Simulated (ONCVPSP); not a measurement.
# Ni: generating and testing an ONCV potential

Task: generate the file, and judge it by its errors in other configurations, its logarithmic derivatives, its ghosts and its cutoff.

The numbers are computed with ONCVPSP 4.0.1.1 (patched build) (PBE, scalar-relativistic, spin-unpolarised reference atom).

## Step 1: Settings

The settings as typed:

```json
{
 "element": "nickel (Ni, Z = 28)",
 "type": "optimised norm-conserving Vanderbilt (ONCV)",
 "frozen core": "[Ne]",
 "valence charge": "18",
 "reference configuration": "3s2 3p6 3d8 4s2",
 "partial waves": "3s+4s: rc 1.10 bohr, ncon 5, nbas 10, qcut 9.7 1/bohr, 2 projectors; 3p: rc 1.25 bohr, ncon 5, nbas 8, qcut 12.7 1/bohr, 2 projectors, debl 1.7 Ha; 3d: rc 1.60 bohr, ncon 4, nbas 9, qcut 10.1 1/bohr, 3 projectors, debl 2.5 Ha",
 "local potential": "polynomial inside 0.75 bohr (lpopt 5, dvloc0 -1 Ha)",
 "core correction": "Teter function, fcfact 3.5, rcfact 1.45"
}
```

The outer shells as boxes (Hund's rule for the drawing; the calculation is spin-unpolarised):

```
[Ne] core
3s [↑↓]
3p [↑↓][↑↓][↑↓]
3d [↑↓][↑↓][↑↓][↑ ][↑ ]
4s [↑↓]
```

An earlier all-electron run gives the scale for the radii.

All-electron outer shells of the reference configuration (PBE, scalar-relativistic, ld1.x):

| shell | level (eV) | outermost node (bohr) | outermost maximum (bohr) |
| --- | --- | --- | --- |
| 2p | -844.68 | – | 0.16 |
| 3s | -111.06 | 0.30 | 0.64 |
| 3p | -71.39 | 0.27 | 0.65 |
| 3d | -8.87 | – | 0.63 |
| 4s | -5.64 | 0.92 | 2.24 |
| 4p | -1.22 | 1.00 | 3.17 |

## Step 2: Generation

Input file Ni.dat:

```
# ATOM AND REFERENCE CONFIGURATION
# atsym  z   nc   nv     iexc    psfile
  Ni 28.00    3    4        4      upf
#
#   n    l    f
    1    0    2.00
    2    0    2.00
    2    1    6.00
    3    0    2.00
    3    1    6.00
    3    2    8.00
    4    0    2.00
#
# PSEUDOPOTENTIAL AND OPTIMIZATION
# lmax
    2
#
#   l,   rc,      ep,       ncon, nbas, qcut
    0    1.10    0.00    5   10    9.70
    1    1.25    0.00    5    8   12.70
    2    1.60    0.00    4    9   10.10
#
# LOCAL POTENTIAL
# lloc, lpopt,  rc(5),   dvloc0
    4    5    0.75   -1.00
#
# VANDERBILT-KLEINMAN-BYLANDER PROJECTORs
# l, nproj, debl
    0    2    2.10
    1    2    1.70
    2    3    2.50
#
# MODEL CORE CHARGE
# icmod, fcfact, rcfact
    3    3.50    1.45
#
# LOG DERIVATIVE ANALYSIS
# epsh1, epsh2, depsh
   -6.00    5.00    0.04
#
# OUTPUT GRID
# rlmax, drl
    6.00    0.01
#
# TEST CONFIGURATIONS
# ncnf
    4
# nvcnf
#   n    l    f
    4
    3    0    2.00
    3    1    6.00
    3    2    8.00
    4    0    1.00
#
    4
    3    0    2.00
    3    1    6.00
    3    2    8.00
    4    0    0.00
#
    4
    3    0    2.00
    3    1    6.00
    3    2    7.00
    4    0    0.00
#
    4
    3    0    2.00
    3    1    6.00
    3    2    9.00
    4    0    1.00
#
```

Started as:

```bash
$ oncvpsp.x < Ni.dat > Ni.out
```

Output in Ni.out (without the consistency checks and plot data):

```text
ONCVPSP  (Optimized Norm-Conservinng Vanderbilt PSeudopotential)
scalar-relativistic version 4.0.1.1, modified

#   n    l    f        energy (Ha)
    1    0    2.00    -3.0179302E+02
    2    0    2.00    -3.6081658E+01
    2    1    6.00    -3.1041524E+01
    3    0    2.00    -4.0813551E+00
    3    1    6.00    -2.6234603E+00
    3    2    8.00    -3.2611809E-01
    4    0    2.00    -2.0737762E-01

Reference configufation results
  iterations    31
  all-electron total energy (Ha)   -1.52053716D+03

Begin loop to  construct optimized pseudo wave functions
and semi-local pseudopoentials for all angular momenta

Calculating optimized projector #   1

 for l=   0

    Fraction of norm inside rc  0.897007
    Optimizing pswf for qcut=   9.69 a_B^-1,  ecut=  46.91 Ha
    Residual kinetic energy error=  2.90D-04 Ha

    Energy error per electron        Cutoff
         Ha          eV             Ha
         0.01000     0.27211       32.34
         0.00100     0.02721       41.60
         0.00010     0.00272      106.63
         0.00001     0.00027      243.00

Calculating optimized projector #   2

 for l=   0

    Fraction of norm inside rc  0.029163
    Optimizing pswf for qcut=   9.69 a_B^-1,  ecut=  46.91 Ha
    Residual kinetic energy error=  5.52D-05 Ha

    Energy error per electron        Cutoff
         Ha          eV             Ha
         0.01000     0.27211       18.57
         0.00100     0.02721       34.82
         0.00010     0.00272       44.48
         0.00001     0.00027       79.50

WARNING wellstate: negative energy specified for n= 4 l=  1
WARNING scattering state with energy  0.25000000
WARNING will be used for the first projector

   Wellstate for l =  1  n =  4
     eigenvalue =   0.2500
     asymptotic potential =   0.7500
     half-point radius =  3.1114

Calculating optimized projector #   1

 for l=   1

    Fraction of norm inside rc  0.917299
    Optimizing pswf for qcut=  12.70 a_B^-1,  ecut=  80.60 Ha
    Residual kinetic energy error=  1.26D-07 Ha

    Energy error per electron        Cutoff
         Ha          eV             Ha
         0.01000     0.27211       32.55
         0.00100     0.02721       41.24
         0.00010     0.00272       48.39
         0.00001     0.00027       54.13

Calculating optimized projector #   2

 for l=   1

    Fraction of norm inside rc  0.051053
    Optimizing pswf for qcut=  12.70 a_B^-1,  ecut=  80.60 Ha
    Residual kinetic energy error=  3.31D-08 Ha

    Energy error per electron        Cutoff
         Ha          eV             Ha
         0.01000     0.27211       24.56
         0.00100     0.02721       34.30
         0.00010     0.00272       42.61
         0.00001     0.00027       49.39

   Wellstate for l =  2  n =  5
     eigenvalue =   2.1739
     asymptotic potential =   2.6739
     half-point radius =  3.4087

   Wellstate for l =  2  n =  6
     eigenvalue =   4.6739
     asymptotic potential =   5.1739
     half-point radius =  3.1485

Calculating optimized projector #   1

 for l=   2

    Fraction of norm inside rc  0.862965
    Optimizing pswf for qcut=  10.11 a_B^-1,  ecut=  51.11 Ha
    Residual kinetic energy error=  2.68D-06 Ha

    Energy error per electron        Cutoff
         Ha          eV             Ha
         0.01000     0.27211       34.17
         0.00100     0.02721       40.25
         0.00010     0.00272       44.85
         0.00001     0.00027       48.56

Calculating optimized projector #   2

 for l=   2

    Fraction of norm inside rc  0.135382
    Optimizing pswf for qcut=  10.11 a_B^-1,  ecut=  51.11 Ha
    Residual kinetic energy error=  1.76D-05 Ha

    Energy error per electron        Cutoff
         Ha          eV             Ha
         0.01000     0.27211       34.98
         0.00100     0.02721       42.07
         0.00010     0.00272       47.24
         0.00001     0.00027       59.72

Calculating optimized projector #   3

 for l=   2

    Fraction of norm inside rc  0.143928
    Optimizing pswf for qcut=  10.11 a_B^-1,  ecut=  51.11 Ha
    Residual kinetic energy error=  1.53D-04 Ha

    Energy error per electron        Cutoff
         Ha          eV             Ha
         0.01000     0.27211       39.66
         0.00100     0.02721       46.44
         0.00010     0.00272       53.38
         0.00001     0.00027       96.40

Construct Vanderbilt / Kleinmman-Bylander projectors

B matrix Hermiticity error, ll=   0
   1   2    4.2450E-04

  Orthonormal projector coefficients  2.2607E+01  3.7232E+00

B matrix Hermiticity error, ll=   1
   1   2    3.3990E-04

  Orthonormal projector coefficients  9.5382E+00  1.4826E+00

B matrix Hermiticity error, ll=   2
   1   2   -2.3298E-04
   1   3    3.3188E-04
   2   3    1.6020E-04

  Orthonormal projector coefficients  8.9429E+01 -4.2997E+00 -3.3468E+00

Model core correction analysis
  based on d2Exc/dn_idn_j

d2excae - all-electron derivatives

   -4.366262D-02   -4.047965D-02   -2.932659D-02   -1.880464D-03
   -4.047985D-02   -3.883720D-02   -2.894607D-02   -2.235711D-03
   -2.932700D-02   -2.894630D-02   -2.657990D-02   -6.554948D-03
   -1.880311D-03   -2.235406D-03   -6.553522D-03   -3.205955D-02

d2excps - pseudofunction derivatives with no core correction

   -4.903869D-02   -4.336097D-02   -2.852884D-02   -2.438968D-03
   -4.336216D-02   -4.135797D-02   -2.904950D-02   -2.546359D-03
   -2.852907D-02   -2.904965D-02   -2.776171D-02   -6.295868D-03
   -2.438816D-03   -2.546087D-03   -6.294440D-03   -3.204270D-02

rms 2nd derivative error    1.862605E-03

rmatch, rhocmatch    0.3848   50.1949

Teter function model core charge with specified parameters

d2excps - pseudofunction derivatives with core correction

   -4.059894D-02   -3.892670D-02   -2.782146D-02   -1.891668D-03
   -3.892673D-02   -3.801441D-02   -2.837353D-02   -2.268715D-03
   -2.782156D-02   -2.837361D-02   -2.774440D-02   -6.243251D-03
   -1.891517D-03   -2.268423D-03   -6.241823D-03   -3.200776D-02

rms 2nd derivative error    1.162701E-03

Pseudoatom total energy -164.449157

Diagnostic tests using Vanderbilt-Kleinman-Bylander pseudopotentials
  1 or more projectors used as specified by nproj input data

   l    rcore       rmatch      e in        delta e   norm test  slope test

   0   1.1027788   1.1362616  -4.0813551  -0.0000010   1.0002110   1.0002104
   0   1.1027788   1.1362616  -0.2073776   0.0000086   1.0000751   1.0000636

   1   1.2503915   1.2883561  -2.6234603   0.0000069   1.0001799   1.0001895
   1   1.2503915   1.2883561   0.2500000   0.0000502   1.0003312   1.0003312

   2   1.6075378   1.6563462  -0.3261181  -0.0000011   1.0001580   1.0001684
   2   1.6075378   1.6563462   2.1738819   0.0000517   1.0002248   1.0002248
   2   1.6075378   1.6563462   4.6738819   0.0000701   1.0002007   1.0002007

 Testing for bound ghosts
   n   l    E NL Schr. Eq   E Basis Diag.   E Cutoff

   1   0       -4.081356       -4.081342    368.83
   2   0       -0.207369        0.079356    368.83

   2   1       -2.623453       -2.623436    194.36

   3   2       -0.326119       -0.325273    214.67

 Testing for highly-localized positive-energy ghosts
       l    <radius>/rc     E Basis Diag.   E Cutoff

       0        0.942306       19.506784    368.83  WARNING - GHOST(+)

       2        0.452534      142.367331    214.67  WARNING - GHOST(+)

Test configuration 0

   n   l     f        eae           eps        diff
   1   0  2.0000 -301.79302479
   2   0  2.0000  -36.08165790
   2   1  6.0000  -31.04152425
   3   0  2.0000   -4.08135507   -4.08135608   -1.02D-06
   3   1  6.0000   -2.62346029   -2.62345336    6.93D-06
   3   2  8.0000   -0.32611809   -0.32611923   -1.13D-06
   4   0  2.0000   -0.20737762   -0.20736899    8.63D-06

    Total energies and differences
      AE_ref= -1.52053716D+03  AE_tst= -1.52053716D+03  dif=  0.00D+00
      PS_ref= -1.64449157D+02  PS_tst= -1.64449157D+02  dif= -2.84D-14
      PSP excitation error=  2.84D-14

Test configuration 1

   n   l     f        eae           eps        diff
   1   0  2.0000 -302.12970706
   2   0  2.0000  -36.41105929
   2   1  6.0000  -31.37153017
   3   0  2.0000   -4.41610021   -4.41673951   -6.39D-04
   3   1  6.0000   -2.95872329   -2.95904466   -3.21D-04
   3   2  8.0000   -0.65871516   -0.65958088   -8.66D-04
   4   0  1.0000   -0.48450941   -0.48432193    1.87D-04

    Total energies and differences
      AE_ref= -1.52053716D+03  AE_tst= -1.52019455D+03  dif=  3.43D-01
      PS_ref= -1.64449157D+02  PS_tst= -1.64106598D+02  dif=  3.43D-01
      PSP excitation error=  5.16D-05

Test configuration 2

   n   l     f        eae           eps        diff
   1   0  2.0000 -302.52322818
   2   0  2.0000  -36.79354193
   2   1  6.0000  -31.75492161
   3   0  2.0000   -4.80484065   -4.80681967   -1.98D-03
   3   1  6.0000   -3.34774717   -3.34892104   -1.17D-03
   3   2  8.0000   -1.04241554   -1.04471047   -2.29D-03

    Total energies and differences
      AE_ref= -1.52053716D+03  AE_tst= -1.51955692D+03  dif=  9.80D-01
      PS_ref= -1.64449157D+02  PS_tst= -1.63469205D+02  dif=  9.80D-01
      PSP excitation error=  2.90D-04

Test configuration 3

   n   l     f        eae           eps        diff
   1   0  2.0000 -303.27509033
   2   0  2.0000  -37.56643301
   2   1  6.0000  -32.52586860
   3   0  2.0000   -5.53382286   -5.53261693    1.21D-03
   3   1  6.0000   -4.06840434   -4.06719933    1.21D-03
   3   2  7.0000   -1.72953876   -1.72329184    6.25D-03

    Total energies and differences
      AE_ref= -1.52053716D+03  AE_tst= -1.51818005D+03  dif=  2.36D+00
      PS_ref= -1.64449157D+02  PS_tst= -1.62093195D+02  dif=  2.36D+00
      PSP excitation error=  1.15D-03

Test configuration 4

   n   l     f        eae           eps        diff
   1   0  2.0000 -301.61056432
   2   0  2.0000  -35.87778085
   2   1  6.0000  -30.83974589
   3   0  2.0000   -3.89575397   -3.89589263   -1.39D-04
   3   1  6.0000   -2.44273859   -2.44190304    8.36D-04
   3   2  9.0000   -0.17070397   -0.17193285   -1.23D-03
   4   0  1.0000   -0.16510629   -0.16413949    9.67D-04

    Total energies and differences
      AE_ref= -1.52053716D+03  AE_tst= -1.52059584D+03  dif= -5.87D-02
      PS_ref= -1.64449157D+02  PS_tst= -1.64509260D+02  dif= -6.01D-02
      PSP excitation error=  1.43D-03
```

Wall time 7 s (1 thread of Neoverse-N1, shared host).

The projector energies used in the p channel were -2.623, 0.250 Ha; the program set a typed value aside.

Partial waves on a coarse radial grid (AE all-electron, PS pseudo):

```
r (bohr)    3p AE   3p PS    3s AE   3s PS
   0.080  -0.5126  0.0521  -0.1222  0.1725
   0.160  -0.5953  0.1977  -0.6875  0.3531
   0.240  -0.2013  0.4083  -0.4282  0.5419
   0.320   0.3075  0.6451   0.1494  0.7325
   0.400   0.7347  0.8679   0.6855  0.9133
   0.480   1.0220  1.0447   1.0538  1.0658
   0.560   1.1747  1.1570   1.2461  1.1705
   0.640   1.2221  1.2007   1.2993  1.2171
   0.720   1.1971  1.1840   1.2590  1.2057
   0.800   1.1273  1.1221   1.1638  1.1414
   0.880   1.0331  1.0319   1.0414  1.0361
   0.960   0.9285  0.9285   0.9107  0.9101
   1.040   0.8226  0.8226   0.7830  0.7828
   1.120   0.7209  0.7208   0.6645  0.6644
   1.200   0.6266  0.6265   0.5584  0.5583
   1.280   0.5410  0.5409   0.4655  0.4654
   1.360   0.4648  0.4647   0.3857  0.3856
   1.440   0.3976  0.3976   0.3179  0.3179
   1.520   0.3390  0.3390   0.2610  0.2609
   1.600   0.2883  0.2882   0.2135  0.2135
   1.680   0.2445  0.2445   0.1741  0.1741
   1.760   0.2070  0.2070   0.1417  0.1416
   1.840   0.1750  0.1750   0.1150  0.1150
   1.920   0.1477  0.1477   0.0932  0.0932
   2.000   0.1246  0.1246   0.0755  0.0754
   2.080   0.1049  0.1049   0.0610  0.0610
```

Densities times 4π (e/bohr³); a dash where the program caps the true core:

```
r (bohr)  pseudo valence  true core  model core
   0.080           12.51          –       164.6
   0.240           30.48          –       96.81
   0.400           49.62       39.1       31.51
   0.560           53.12       2.49       4.742
   0.720           40.23     0.1508      0.1784
   0.880           23.17   0.009067    0.002183
   1.040           11.26  0.0005542   0.0007236
   1.200           5.293  3.458e-05   0.0001561
   1.360           2.694  2.188e-06   8.747e-06
   1.520           1.545  1.681e-07   1.709e-05
   1.680          0.9721          0           0
   1.840          0.6549          0           0
   2.000          0.4655          0           0
```

## Step 3: Transferability, from the output's test configurations

Energies count from the reference configuration 3s2 3p6 3d8 4s2; the error is all-electron less pseudo.

| valence configuration | charge | ΔE all-electron (eV) | error AE − PS (meV) |
| --- | --- | --- | --- |
| 3s2 3p6 3d8 4s1 | +1 | 9.323 | +1.4 |
| 3s2 3p6 3d8 4s0 | +2 | 26.674 | +7.9 |
| 3s2 3p6 3d7 4s0 | +3 | 64.140 | +31 |
| 3s2 3p6 3d9 4s1 | 0 | -1.597 | +39 |

## Step 4: Logarithmic derivatives

Taken from the files of the generation run. The phase is arctan(r·R′/R) of the radial function R, unwrapped, with energies in Ha. A pole is an energy at which the radial function vanishes at the test radius. The pseudo phase is shifted by a multiple of π to meet the all-electron one at the reference energy. Levels narrower than the energy grid can be missing from the poles. The last column is the largest difference on the grid between −0.5 and +0.5 Ha.

| channel | radius (bohr) | reference (Ha) | poles AE | poles PS | window around the reference with phases within 0.05 rad (Ha) | largest difference near zero (rad) |
| --- | --- | --- | --- | --- | --- | --- |
| s | 1.12 | -0.21 | -2.71 | -2.71 | the whole range | 0.000 |
| p | 1.27 | -2.62 | -1.84 | -1.84 | the whole range | 0.000 |
| d | 1.63 | -0.33 | 0.04 | 0.04 | the whole range | 0.000 |

Phases (rad) along the scan:

```
E (Ha)    p AE    p PS    s AE    s PS
 -5.96   1.173   1.173   0.460   0.460
 -5.40   1.112   1.112  -0.161  -0.161
 -4.84   1.014   1.014  -0.828  -0.828
 -4.28   0.821   0.821  -1.200  -1.200
 -3.72   0.324   0.324  -1.392  -1.392
 -3.16  -0.713  -0.713  -1.506  -1.506
 -2.60  -1.295  -1.295  -1.585  -1.585
 -2.04  -1.521  -1.521  -1.645  -1.645
 -1.48  -1.643  -1.643  -1.696  -1.696
 -0.92  -1.731  -1.731  -1.744  -1.744
 -0.36  -1.807  -1.807  -1.790  -1.790
  0.20  -1.886  -1.886  -1.840  -1.840
  0.76  -1.980  -1.980  -1.896  -1.896
  1.32  -2.106  -2.106  -1.962  -1.962
  1.88  -2.295  -2.295  -2.047  -2.047
  2.44  -2.600  -2.600  -2.160  -2.160
  3.00  -3.067  -3.067  -2.320  -2.321
  3.56  -3.579  -3.580  -2.554  -2.557
  4.12  -3.948  -3.948  -2.889  -2.895
  4.68  -4.172  -4.172  -3.295  -3.304
```

## Step 5: Convergence and ghost test

From the same output: the cutoffs (Ha) at which the residual kinetic energy of the hardest occupied pseudo-wave falls to 1 and 0.1 mHa per electron are 42 Ha and 107 Ha.

The program's own ghost test: no bound ghost flagged; GHOST(+) flagged for s at 530.8 eV, d at 3874.0 eV.

Cutoff (Ha) at which the first wave of each channel reaches a given error (Ha per electron):

```
  error      s     p     d
1.0e-02   32.3  32.6  34.2
3.2e-03   37.2  37.1  37.3
1.0e-03   41.6  41.2  40.3
3.2e-04   47.0  45.1  42.6
1.0e-04  106.6  48.4  44.9
3.2e-05  219.9  51.2  46.7
1.0e-05  243.0  54.1  48.6
```

## Step 6: Results

| quantity | value |
| --- | --- |
| cutoffs for 1 and 0.1 mHa per electron, occupied waves | 42 Ha and 107 Ha |
| bound ghosts | none found |
| GHOST(+) flags | s at 531 eV, d at 3874 eV |
| largest test error (AE − PS) | +39 meV, for 3s2 3p6 3d9 4s1 |
| largest phase difference near zero energy, channels read | 0.000 rad |
| rms error of d²Exc/dn², without and with the model core | 1.86 and 1.16 mHa |
| projector energies reset by the program | p: -2.623, 0.250 Ha |

**Reading.** By total energies transferability is fair: the largest error is 39 meV on 1.6 eV, for 3s2 3p6 3d9 4s1. The potential is hard: the looser tolerance needs 42 Ha. The tighter tolerance needs 107 Ha, and converged work needs a cutoff nearer that. No bound ghost shows below the valence levels. Near zero energy the phases of the channels with partial waves agree within 0.001 rad. The program also flags highly localised states, GHOST(+) (s, d).
